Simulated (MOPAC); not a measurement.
**CH8N2Si (SMILES C[SiH](N)N) at PM7**

What is the vertical ionisation energy of CH8N2Si at PM7? 

The calculation is run with MOPAC 23.2.5.

6 further runs of the same task are left out: 6 set aside as unsound or not needed.

### 1 The molecule

The species is CH8N2Si (12 atoms), meant as a singlet with charge 0. As SMILES, `C[SiH](N)N`. Geometry: optimised at PM7. This is one conformer, not always the lowest.

Bond lengths: C1–Si2 1.871 Å, Si2–N3 1.780 Å, Si2–N4 1.786 Å, C1–H5 1.107 Å, C1–H6 1.104 Å, C1–H7 1.104 Å, Si2–H8 1.461 Å, N3–H9 1.012 Å, N3–H10 1.008 Å, N4–H11 1.009 Å, N4–H12 1.012 Å. Some angles: C1–Si2–N3 115.7°, C1–Si2–N4 106.1°, N3–Si2–N4 105.6°, C1–Si2–H8 107.8°, N3–Si2–H8 105.7°, N4–Si2–H8 116.2°, Si2–C1–H5 109.8°, Si2–C1–H6 112.2°, Si2–C1–H7 112.7°, Si2–N3–H9 117.0°.

### 2 The harmonic vibrations at PM7

File job.mop:

```
THERMO(200,600,200) FORCE PM7 AUX(PRECISION=6) THREADS=1
CH8N2Si charge 0

C     -0.815861 1     1.270740 1    -0.431650 1
Si    -0.178363 1    -0.305503 1     0.348541 1
N      1.360544 1    -0.163277 1     1.232277 1
N      0.143994 1    -1.430947 1    -1.000125 1
H     -0.106549 1     1.618340 1    -1.207682 1
H     -0.929285 1     2.084563 1     0.305087 1
H     -1.795575 1     1.136977 1    -0.921665 1
H     -1.162767 1    -0.745552 1     1.334832 1
H      2.162105 1     0.167212 1     0.709443 1
H      1.371318 1     0.217817 1     2.165176 1
H     -0.524981 1    -1.497761 1    -1.752343 1
H      0.487682 1    -2.352918 1    -0.762262 1
```

Launch:

```bash
$ mopac job.mop
```

job.out:

```text
MOPAC v23.2.5
PM7 CALCULATION RESULTS
[...]
           Empirical Formula: C H8 N2 Si  =    12 atoms
      MOLECULAR POINT GROUP   :   C1
[...]
 DIPOLE           X         Y         Z       TOTAL
 POINT-CHG.    -0.828    -0.666     1.306     1.684
 HYBRID        -0.265     0.367    -0.710     0.842
 SUM           -1.093    -0.299     0.596     1.280
          GRADIENT NORM =   0.00966
[...]
          ZERO POINT ENERGY      54.918 KCAL/MOL
[...]
 FREQUENCY           121.51         C  1 -- H  7         +32.6% (453.6%)      0.1%
[...]
 FREQUENCY           160.09         N  4 -- H 11         +39.7% (314.6%)      0.9%
[...]
 FREQUENCY          2752.57         N  4 -- H 12         +60.2% ( 79.3%)     98.5%
[...]
 FREQUENCY          2754.10         N  3 -- H  9         +63.5% ( 81.5%)     98.7%
[...]
 FREQUENCY          2797.89         N  4 -- H 11         +37.1% ( 59.9%)     98.8%
[...]
 FREQUENCY          2801.22         N  3 -- H 10         +38.0% ( 60.6%)     98.8%
[...]
   TEMP. (K)   PARTITION FUNCTION   H.O.F.    ENTHALPY  HEAT CAPACITY ENTROPY
                                   KCAL/MOL   CAL/MOLE    CAL/K/MOL  CAL/K/MOL
 298.00  VIB.     0.2738D+02                  2751.5183    19.1450    15.8103
         ROT.     0.8398D+05                   888.2803     2.9808    25.5124
         INT.     0.2299D+07                  3639.7986    22.1258    41.3227
         TRA.     0.6427D+27                  1480.4672     4.9680    38.9045
         TOT.                      -37.914    5120.2658    27.0938    80.2272
 200.00  VIB.     0.6114D+01                  1181.5723    12.8311     9.5057
         ROT.     0.4617D+05                   596.1613     2.9808    24.3238
[...]
           FORCE CONSTANT IN CARTESIAN COORDINATES (Millidynes/A)
    ATOM   CHEMICAL       X               Y               Z
   NUMBER   SYMBOL  FORCE CONSTANT  FORCE CONSTANT  FORCE CONSTANT
      1       C        5.001930        5.788934        5.839250
      2      Si        5.008663        5.962833        6.171486
      3       N        1.261598        6.739371        5.957313
      4       N        5.859664        4.403670        3.717266
      5       H        0.999225        1.159200        2.959570
      6       H        1.088400        1.472751        2.575125
      7       H        1.104979        3.465269        0.560941
      8       H        0.583079        0.895809        2.234437
      9       H        0.353350        2.181459        2.838629
     10       H        0.184660        1.801910        3.363674
[...]
 * JOB ENDED NORMALLY *
[...]
```

It took 0.24 s on 1 thread of Arm Neoverse V1, shared host.

### 3 The doublet cation: the energy at PM7

File ch8n2si.mop:

```
PM7 DOUBLET 1SCF DISP CHARGE=1 AUX(PRECISION=9) THREADS=1
energy of CH8N2Si

C     -0.815861 1     1.270740 1    -0.431650 1
Si    -0.178363 1    -0.305503 1     0.348541 1
N      1.360544 1    -0.163277 1     1.232277 1
N      0.143994 1    -1.430947 1    -1.000125 1
H     -0.106549 1     1.618340 1    -1.207682 1
H     -0.929285 1     2.084563 1     0.305087 1
H     -1.795575 1     1.136977 1    -0.921665 1
H     -1.162767 1    -0.745552 1     1.334832 1
H      2.162105 1     0.167212 1     0.709443 1
H      1.371318 1     0.217817 1     2.165176 1
H     -0.524981 1    -1.497761 1    -1.752343 1
H      0.487682 1    -2.352918 1    -0.762262 1
```

Launch:

```bash
$ mopac ch8n2si.mop
```

ch8n2si.out, cut to the lines that bear on the results:

```text
MOPAC v23.2.5
PM7 CALCULATION RESULTS
[...]
           Empirical Formula: C H8 N2 Si  =    12 atoms
      MOLECULAR POINT GROUP   :   C1
[...]
     SCF FIELD WAS ACHIEVED
[...]
                              SUM =        167.39016 KCAL/MOL = FINAL HEAT OF FORMATION
          TOTAL ENERGY            =       -697.30039 EV
          ELECTRONIC ENERGY       =      -2337.06507 EV
          CORE-CORE REPULSION     =       1639.76469 EV
          COSMO AREA              =        119.36 SQUARE ANGSTROMS
          COSMO VOLUME            =        107.82 CUBIC ANGSTROMS
          IONIZATION POTENTIAL    =         14.385416 EV
          ALPHA SOMO LUMO (EV)    =        -14.713 -5.057
          BETA  SOMO LUMO (EV)    =        -14.385 -8.443
          NO. OF ALPHA ELECTRONS  =         13
          NO. OF BETA  ELECTRONS  =         12
          MOLECULAR WEIGHT        =         76.1731         POINT GROUP:  C1
[...]
                             CARTESIAN COORDINATES
   1    C       -0.815861000     1.270740000    -0.431650000
[...]
              NET ATOMIC CHARGES AND DIPOLE CONTRIBUTIONS
  ATOM NO.   TYPE          CHARGE      No. of ELECS.   s-Pop       p-Pop       d-Pop
    1          C          -0.567796        4.5678     1.05055     3.51724
    2         Si           0.357520        3.6425     0.81604     2.56822     0.25822
    3          N          -0.656813        5.6568     1.57502     4.08180
    4          N          -0.085385        5.0854     1.54734     3.53805
    5          H           0.188697        0.8113     0.81130
    6          H           0.209979        0.7900     0.79002
    7          H           0.191284        0.8087     0.80872
    8          H           0.154509        0.8455     0.84549
    9          H           0.291275        0.7087     0.70873
   10          H           0.317517        0.6825     0.68248
   11          H           0.298746        0.7013     0.70125
   12          H           0.300466        0.6995     0.69953
 DIPOLE           X         Y         Z       TOTAL
 POINT-CHG.    -1.276    -2.860    -2.152     3.799
 HYBRID         0.923     0.066    -0.925     1.308
 SUM           -0.353    -2.794    -3.077     4.171
[...]
                    (S**2)  =    0.762609
[...]
 * JOB ENDED NORMALLY *
[...]
```

Wall time 0.04 s (1 thread of Arm Neoverse V1, shared host).

### 4 What came out

At PM7:

```
                                          quantity           value
                     run 2, PM7: heat of formation  -37.9 kcal/mol
            run 2, PM7: lowest harmonic wavenumber        122 cm⁻¹
           run 2, PM7: highest harmonic wavenumber       2801 cm⁻¹
                     run 2, PM7: zero-point energy    229.8 kJ/mol
                      doublet cation: total energy    -25.62532 Eh
        doublet cation: HOMO energy (over α and β)       -14.38 eV
        doublet cation: LUMO energy (over α and β)        -8.44 eV
                 doublet cation: dispersion energy    -2.53 kJ/mol
                 doublet cation: heat of formation  167.4 kcal/mol
                              doublet cation: ⟨S²⟩           0.763
vertical ionisation energy (to the doublet cation)        8.903 eV
```

What this shows: The vertical ionisation energy comes to 8.90 eV (859 kJ/mol). All 30 modes (run 2, PM7) are real, so the shape is a minimum at this level.
